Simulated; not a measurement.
# Mo2C3: what a guessed cell relaxes into, part 3 of 3

Where does this trial cell of Mo2C3 go when cell and atoms are let free?

DFT PBE, scalar-relativistic, plane waves, PAW. Earlier steps stand in the parts before.

## (4) Coarse relaxation, continued

The end of the coarse run is made exact in the group found at a tolerance of 0.06 Å and reduced to its primitive cell.

input.yaml reads:

```yaml
crystal:
  lattice:
    - [4.1760815752, 0.0, 0.0]
    - [0.0, 4.1760815752, 0.0]
    - [0.0, 0.0, 2.7953869311]
  atoms:
    - { symbol: Mo, position: [0.0, 0.5, 0.0] }
    - { symbol: Mo, position: [0.5, 0.0, 0.0] }
    - { symbol: C, position: [0.5, 0.5, 0.0] }
    - { symbol: C, position: [0.5, 0.5, 0.5] }
    - { symbol: C, position: [0.0, 0.0, 0.5] }
basis:
  ecutwfc: 420
kpoints:
  mp_grid: { grid: [4, 4, 6] }
hamiltonian:
  xc: pbe
scf:
  occupations: { method: gaussian, width: 0.1 }
  lower_state_search: "off"
output:
  forces: true
  stress: true
  eigenvalues: true
relax:
  adjacent_minimum: "off"
  f_tol: 0.04
  max_steps: 70
  cell: { stress_tol: 0.4 }
```

Run with:

```
dft run input.yaml --threads 1 --pin off --max-ram 2560MiB --backend cpu --events-out ev --progress --plain --runs-dir out
```

What it wrote, cut to the lines that bear on the results:

```text
Warning: RAYON_NUM_THREADS=1 ignored (pool sized by the plan → 1); use --threads N
[...]
Pseudopotentials: kind: paw
Pseudopotential: Mo, paw, valence charge 14, recommended cutoff 420 eV (normal), Mo.paw
Pseudopotential: C, paw, valence charge 4, recommended cutoff 420 eV (normal), C.paw
Functional definition: PBE
[...]
Crystal: 5 atoms, lattice volume = 48.751 Å³
[...]
  cell:  # Å, volume = 48.7309 Å³
    - [4.17722933221326, 0.0, 0.0]
    - [0.0, 4.17722933221326, 0.0]
    - [0.0, 0.0, 2.7927199281030886]
  atoms:
    - { symbol: Mo, position: [-1.0808932311005934e-37, 0.5, 0.0] }
    - { symbol: Mo, position: [0.5, 1.8014887185009892e-38, 0.0] }
    - { symbol: C, position: [0.5, 0.5, 0.0] }
    - { symbol: C, position: [0.5, 0.5, 0.5] }
    - { symbol: C, position: [-2.8823819496015827e-37, 1.8014887185009892e-38, 0.5] }
```

Run time: 11 s. Hardware: 1 thread of Arm Neoverse N1, shared host; peak memory 0.32 GiB.

Relaxation path:

```csv
step,energy from step 1 (eV/cell),largest force component (eV/Å),pressure (GPa),volume (Å³)
1,0.0000,0.0000,-0.23,48.75
2,-0.0002,0.0000,-0.11,48.73
3,-0.0002,0.0000,-0.11,48.73
```

Step 1 is the start. Step 3 repeats the geometry before it on a plane-wave basis chosen anew for that cell, so its energy need not be comparable with the rows above.

|  | before | after | change |
| --- | --- | --- | --- |
| a (Å) | 4.176 | 4.177 | 0.0 % |
| b (Å) | 4.176 | 4.177 | 0.0 % |
| c (Å) | 2.795 | 2.793 | -0.1 % |
| volume (Å³/atom) | 9.75 | 9.75 | 0.0 % |
| shortest distance (Å) | 1.398 | 1.396 | -0.1 % |
| space group (0.01 Å) | P4/mmm | P4/mmm | same |

The run keeps the 16 symmetry operations of the start, so it could not have lowered the symmetry.

## (5) Spin check on a coarse mesh

input.yaml reads:

```yaml
crystal:
  lattice:
    - [4.1772293322, 0.0, 0.0]
    - [0.0, 4.1772293322, 0.0]
    - [0.0, 0.0, 2.7927199281]
  atoms:
    - { symbol: Mo, position: [0.0, 0.5, 0.0], spin: 1.0 }
    - { symbol: Mo, position: [0.5, 0.0, 0.0], spin: 1.0 }
    - { symbol: C, position: [0.5, 0.5, 0.0] }
    - { symbol: C, position: [0.5, 0.5, 0.5] }
    - { symbol: C, position: [0.0, 0.0, 0.5] }
basis:
  ecutwfc: 420
kpoints:
  mp_grid: { grid: [4, 4, 6] }
hamiltonian:
  xc: pbe
scf:
  occupations: { method: gaussian, width: 0.1 }
  lower_state_search: "off"
output:
  forces: true
  stress: true
  eigenvalues: true
  populations: true
magnetization:
  spin_polarized: true
```

Run with:

```
dft run input.yaml --threads 1 --pin off --max-ram 2560MiB --backend cpu --events-out ev --progress --plain --runs-dir out
```

What it wrote, cut to the lines that bear on the results:

```text
[...]
SCF converged after 16 iterations
Magnetization: 0.0000 μB (20.0000 up, 20.0000 down)
Absolute magnetization: 0.0000 μB (∫|ρ↑−ρ↓|, with the PAW one-centre terms)
Spin contamination: 0.0000 ħ² per cell (⟨S²⟩ above its minimum at these occupations)
[...]
        0.000000      -0.018567       0.000000
        0.000000       0.000000      -0.285862
  P = ⅓ Tr σ = -0.1077 GPa (-1.077 kbar)
--- Band table (eV; the first three rows and the last of 48) ---
[... band rows left out ...]
[...]
--- Löwdin populations: 5 sites ---
  site symbol       q [e]    m [muB]
     0     Mo     13.4060     0.0000
     1     Mo     13.4060     0.0000
     2      C      4.2920    -0.0000
     3      C      4.0820     0.0000
     4      C      4.6481    -0.0000
  spilling = 0.004146 (of n_electrons = 40.000000)
```

Run time: 14 s. Hardware: 1 thread of Arm Neoverse N1, shared host; peak memory 0.32 GiB.

By site:

```
atom  Löwdin electrons
 Mo1             13.41
 Mo2             13.41
  C3              4.29
  C4              4.08
  C5              4.65
```

The Löwdin counts miss 0.17 of the 40 electrons, which the atomic orbitals do not span, so they are no charges.

The same cell is solved with trial moments on Mo. The largest site moment that stays is 0.00 μB and the cell's total 0.00 μB. The workflow keeps spin only above 0.25 μB on a site, so the next run goes without spin.

## (6) Final relaxation

The end of the coarse run is made exact in the group found at a tolerance of 0.06 Å and reduced to its primitive cell.

input.yaml reads:

```yaml
crystal:
  lattice:
    - [4.1772293322, 0.0, 0.0]
    - [0.0, 4.1772293322, 0.0]
    - [0.0, 0.0, 2.7927199281]
  atoms:
    - { symbol: Mo, position: [0.0, 0.5, 0.0] }
    - { symbol: Mo, position: [0.5, 0.0, 0.0] }
    - { symbol: C, position: [0.5, 0.5, 0.0] }
    - { symbol: C, position: [0.5, 0.5, 0.5] }
    - { symbol: C, position: [0.0, 0.0, 0.5] }
basis:
  ecutwfc: 420
kpoints:
  mp_grid: { grid: [10, 10, 14] }
hamiltonian:
  xc: pbe
scf:
  occupations: { method: gaussian, width: 0.1 }
output:
  forces: true
  stress: true
  eigenvalues: true
relax:
  adjacent_minimum: "off"
  f_tol: 0.01
  max_steps: 80
  cell: { stress_tol: 0.05 }
```

Run with:

```
dft run input.yaml --threads 1 --pin off --max-ram 2560MiB --backend cpu --events-out ev --progress --plain --runs-dir out
```

What it wrote, cut to the lines that bear on the results:

```text
Warning: RAYON_NUM_THREADS=1 ignored (pool sized by the plan → 1); use --threads N
[...]
[... 4 set-up lines as earlier in the session ...]
[...]
Crystal: 5 atoms, lattice volume = 48.731 Å³
[...]
  cell:  # Å, volume = 48.7929 Å³
    - [4.181872788617725, 0.0, 0.0]
    - [0.0, 4.181872788617725, 0.0]
    - [0.0, 0.0, 2.7900685399493583]
  atoms:
    - { symbol: Mo, position: [1.503829766388689e-36, 0.5, 0.0] }
    - { symbol: Mo, position: [0.5, 1.7784813105494976e-37, 0.0] }
    - { symbol: C, position: [0.5, 0.5, 0.0] }
    - { symbol: C, position: [0.5, 0.5, 0.5000000000000001] }
    - { symbol: C, position: [-3.4939278404719237e-36, 9.004968661010114e-39, 0.5000000000000001] }
```

Run time: 88 s. Hardware: 1 thread of Arm Neoverse N1, shared host; peak memory 0.44 GiB.

Step by step:

```csv
step,E - E(step 1) (eV/cell),largest force component (eV/Å),pressure (GPa),volume (Å³)
1,0.0000,0.0000,0.34,48.73
2,-0.0001,0.0000,-0.13,48.82
3,-0.0001,0.0000,0.02,48.79
4,-0.0003,0.0000,0.02,48.79
```

Step 1 is the start. Step 4 repeats the geometry before it on a plane-wave basis chosen anew for that cell, so its energy need not be comparable with the rows above.

|  | before | after | change |
| --- | --- | --- | --- |
| a (Å) | 4.177 | 4.182 | +0.1 % |
| b (Å) | 4.177 | 4.182 | +0.1 % |
| c (Å) | 2.793 | 2.790 | -0.1 % |
| volume (Å³/atom) | 9.75 | 9.76 | +0.1 % |
| shortest distance (Å) | 1.396 | 1.395 | -0.1 % |
| space group (0.01 Å) | P4/mmm | P4/mmm | same |

The run keeps the 16 symmetry operations of the start, so it could not have lowered the symmetry.

## (7) Results

What follows sums up all 3 parts. Changes of volume or cell count from the first structure of part 1.

```
                              quantity                                                                      value
symmetry at the end (tolerance 0.05 Å)                                               space group P4/mmm (No. 123)
                     conventional cell  a = 4.182 Å, b = 4.182 Å, c = 2.790 Å, α = 90.00°, β = 90.00°, γ = 90.00°
                                volume                                                               9.76 Å³/atom
              energy over the elements                                                              +1.36 eV/atom
                       gap on the mesh                                                               none (metal)
```

What this shows: The space group P4/mmm (No. 123) is kept, and the volume per atom grows by 24.2 % from the first guess. The formation energy is positive, so the separate elements lie lower. No finished test with a distortion of lower symmetry is shown, so the end may be a saddle point. Other magnetic orders were not searched.
